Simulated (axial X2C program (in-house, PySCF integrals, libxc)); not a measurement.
**HsF: EOM-IP-CCSD levels**

Aim: EOM-IP-CCSD levels of HsF, with spin–orbit coupling in the Hamiltonian from the start.

Program: an in-house X2C program for linear molecules on PySCF integrals. Level of theory: two-component X2C with atomic mean-field terms, Hs dyall-acv3z, F dyall-av3z. These are calculated values, not measurements.

### Step 1. The job

task.json

```json
{"zs": [108, 9], "q": 0, "bas": ["dyall-acv3z", "dyall-av3z"], "r0": 1.98, "eom": "ip", "rq": -1, "thr": -2.0, "nmax": 95, "grid": [1, 0.96, 1.045, 0.92, 1.09, 1.15]}
```

Keys: zs atomic numbers; q charge; bas basis sets; r0 starting distance in Å; eom kind of EOM run; thr threshold in hartree for freezing inner shells (an s shell follows its p shell); nmax most natural virtual spinors; grid distances as factors.

Run with:

```bash
$ python soeom.py task.json out
```

Nuclei are Gaussian, cores are contracted, and the Gaunt term is on.

### Step 2. EOM-IP-CCSD at 2.035 Å

Reference: the closed shell HsF⁻; 16 electrons correlated, 88 virtual spinors; roots sought by Ω: 1/2: 4, 3/2: 3, 5/2: 1.

Output:

```text
two-component X2C + atomic mean field  HF
basis functions 284  fitting functions 1264  grid points 5078
iter        total energy     max residual
   1     -42854.385746485     5.80e+01
   2     -42856.700157915     5.66e+01
   3     -42858.703219189     5.36e+01
   4     -42860.714216433     3.87e+01
   5     -42862.236751966     8.05e+00
   6     -42862.354182483     1.57e+00
   7     -42862.388688528     1.23e+00
   8     -42862.399053080     7.51e-01
   9     -42862.404994280     1.57e-01
  10     -42862.407341654     1.60e-01
  11     -42862.408313141     2.88e-02
  12     -42862.408623966     3.86e-02
  13     -42862.408831097     1.98e-02
  14     -42862.409001278     7.89e-03
  15     -42862.409069169     6.83e-03
  16     -42862.409093356     3.31e-03
  17     -42862.409102777     2.11e-03
  18     -42862.409107124     8.70e-04
  19     -42862.409108679     2.14e-03
  20     -42862.409109358     4.03e-04
  21     -42862.409109694     1.04e-03
  22     -42862.409109827     1.85e-04
  23     -42862.409109881     1.46e-04
  24     -42862.409109911     1.93e-04
  25     -42862.409109923     1.10e-04
  26     -42862.409109929     4.48e-05
  27     -42862.409109931     5.73e-05
  28     -42862.409109933     1.96e-05
  29     -42862.409109933     1.48e-05
  30     -42862.409109934     7.02e-06
  31     -42862.409109934     1.16e-05
  32     -42862.409109934     5.50e-06
  33     -42862.409109934     3.21e-06
  34     -42862.409109934     5.39e-06
  35     -42862.409109934     1.64e-06
converged
one-electron -58234.35549211  Coulomb 15838.88545699  exact exchange -665.11049549  xc functional 0.00000000  nuclear repulsion 252.75687912  atomic mean-field constant -54.58545845
correlated 16  virtual 346  natural virtual 88  E(MP2) -0.524747210  MP2 remainder -0.068076598
iter   CCSD correlation   residual
   1     -0.442010545   1.78e-01
   2     -0.455936324   9.58e-02
   3     -0.462617123   5.37e-02
   4     -0.463003163   2.43e-02
   5     -0.463332223   1.36e-02
   6     -0.463522393   6.62e-03
   7     -0.463577124   3.68e-03
   8     -0.463606809   1.54e-03
   9     -0.463607115   7.50e-04
  10     -0.463610178   3.91e-04
  11     -0.463606549   2.15e-04
  12     -0.463605468   1.25e-04
  13     -0.463603900   7.35e-05
  14     -0.463603766   4.24e-05
  15     -0.463603588   2.36e-05
  16     -0.463603623   1.43e-05
  17     -0.463603534   8.39e-06
  18     -0.463603440   5.09e-06
  19     -0.463603326   3.14e-06
  20     -0.463603321   1.70e-06
(T) -0.021090782  T1 0.0380  D1 0.0771  max T2 0.080
EOM-IP-CCSD roots
2*Omega      energy/Eh   energy/eV  one-particle weight
    1       0.10172862      2.7682      0.926
    1       0.14590367      3.9702      0.884
    1       0.21646935      5.8904      0.020
    1       0.23454202      6.3822      0.012
    3       0.12024930      3.2722      0.875
    3       0.18024945      4.9048      0.001
    3       0.20764190      5.6502      0.039
    5       0.05509201      1.4991      0.911
```

T1 in the output is the amplitude norm over the root of the electron number; divide by √2 for the Lee–Taylor value.

| Ω | vertical IE (eV) | above lowest (cm⁻¹) | spinor | weight |
| --- | --- | --- | --- | --- |
| 5/2 | 1.499 | 0 | 100% Hs dδ | 0.91 |
| 1/2 | 2.768 | 10240 | 39% Hs dπ, 24% Hs sσ, 12% Hs pσ | 0.93 |
| 3/2 | 3.272 | 14300 | 65% Hs dδ, 29% Hs dπ | 0.88 |
| 1/2 | 3.970 | 19930 | 45% Hs sσ, 24% Hs dσ, 18% Hs dπ | 0.88 |

It took 16 s on 1 thread of Arm Neoverse V2, shared host; peak memory 1.1 GiB.

### Step 3. EOM-IP-CCSD at 1.954 Å

| Ω | vertical IE (eV) | above lowest (cm⁻¹) | spinor | weight |
| --- | --- | --- | --- | --- |
| 5/2 | 1.336 | 0 | 100% Hs dδ | 0.91 |
| 1/2 | 2.546 | 9760 | 41% Hs dπ, 21% Hs sσ, 12% Hs pσ | 0.93 |
| 3/2 | 3.090 | 14150 | 67% Hs dδ, 27% Hs dπ | 0.87 |
| 1/2 | 3.839 | 20190 | 49% Hs sσ, 23% Hs dσ, 15% Hs dπ | 0.88 |

Wall time 19 s (1 thread of Arm Neoverse V2, shared host); peak memory 1.1 GiB.

### Step 4. EOM-IP-CCSD at 2.127 Å

| Ω | vertical IE (eV) | above lowest (cm⁻¹) | spinor | weight |
| --- | --- | --- | --- | --- |
| 5/2 | 1.688 | 0 | 100% Hs dδ | 0.91 |
| 1/2 | 3.003 | 10610 | 35% Hs dπ, 27% Hs sσ, 11% Hs pσ | 0.92 |
| 3/2 | 3.479 | 14440 | 63% Hs dδ, 31% Hs dπ | 0.88 |
| 1/2 | 4.130 | 19690 | 42% Hs sσ, 26% Hs dσ, 21% Hs dπ | 0.89 |

It took 19 s on 1 thread of Arm Neoverse V2, shared host; peak memory 1.1 GiB.

### Step 5. EOM-IP-CCSD at 1.872 Å

| Ω | vertical IE (eV) | above lowest (cm⁻¹) | spinor | weight |
| --- | --- | --- | --- | --- |
| 5/2 | 1.182 | 0 | 99% Hs dδ | 0.91 |
| 1/2 | 2.312 | 9120 | 44% Hs dπ, 17% Hs sσ, 12% Hs pσ | 0.93 |
| 3/2 | 2.915 | 13980 | 70% Hs dδ, 24% Hs dπ | 0.87 |
| 1/2 | 3.722 | 20490 | 52% Hs sσ, 21% Hs dσ, 12% Hs dπ | 0.88 |

Run time: 19 s. Hardware: 1 thread of Arm Neoverse V2, shared host; peak memory 1.1 GiB.

### Step 6. EOM-IP-CCSD at 2.218 Å

| Ω | vertical IE (eV) | above lowest (cm⁻¹) | spinor | weight |
| --- | --- | --- | --- | --- |
| 5/2 | 1.879 | 0 | 100% Hs dδ | 0.91 |
| 1/2 | 3.223 | 10840 | 31% Hs dπ, 31% Hs sσ, 11% F pσ | 0.92 |
| 3/2 | 3.684 | 14560 | 61% Hs dδ, 33% Hs dπ | 0.88 |
| 1/2 | 4.296 | 19490 | 38% Hs sσ, 27% Hs dσ, 24% Hs dπ | 0.89 |

It took 18 s on 1 thread of Arm Neoverse V2, shared host; peak memory 1.1 GiB.

### Step 7. EOM-IP-CCSD at 2.340 Å

| Ω | vertical IE (eV) | above lowest (cm⁻¹) | spinor | weight |
| --- | --- | --- | --- | --- |
| 5/2 | 2.132 | 0 | 100% Hs dδ | 0.91 |
| 1/2 | 3.489 | 10950 | 34% Hs sσ, 26% Hs dπ, 15% F pσ | 0.92 |
| 3/2 | 3.950 | 14660 | 59% Hs dδ, 35% Hs dπ | 0.88 |
| 1/2 | 4.520 | 19260 | 34% Hs sσ, 28% Hs dσ, 26% Hs dπ | 0.89 |
| 1/2 | 6.529 | 35460 | 86% F pπ | 0.82 |

It took 18 s on 1 thread of Arm Neoverse V2, shared host; peak memory 1.1 GiB.

### Step 8. Curves of the states

Energies in eV from the lowest point of the lowest state; states are followed by energy order within each Ω.

| R (Å) | (1)Ω=5/2 | (1)Ω=1/2 | (1)Ω=3/2 | (2)Ω=1/2 |
| --- | --- | --- | --- | --- |
| 1.872 | 0.0000 | 1.1304 | 1.7329 | 2.5405 |
| 1.954 | 0.0173 | 1.2277 | 1.7715 | 2.5203 |
| 2.035 | 0.1723 | 1.4414 | 1.9453 | 2.6434 |
| 2.127 | 0.4448 | 1.7597 | 2.2357 | 2.8864 |
| 2.218 | 0.7731 | 2.1165 | 2.5782 | 3.1902 |
| 2.340 | 1.2451 | 2.6023 | 3.0629 | 3.6328 |

### Step 9. Results

| quantity | value |
| --- | --- |
| lowest root at 2.035 Å | Ω = 5/2, 1.499 eV |
| next root led by one particle | Ω = 1/2, about 10240 cm⁻¹ higher |
| T1 of the reference | 0.027 |

In words: Removing an electron from the reference determinant of HsF⁻ costs 1.50 eV and empties a spinor of 100% Hs dδ. The closed-shell reference lies 0.66 eV above the lowest determinant found, so these energies count from an excited configuration. Errors of 0.1 to 0.3 eV are usual at this size, and roots led by higher excitations are left out, so the list is incomplete, and low states of that kind can be missing. T1 or the largest double amplitude of the reference is raised, which lowers the reliability.
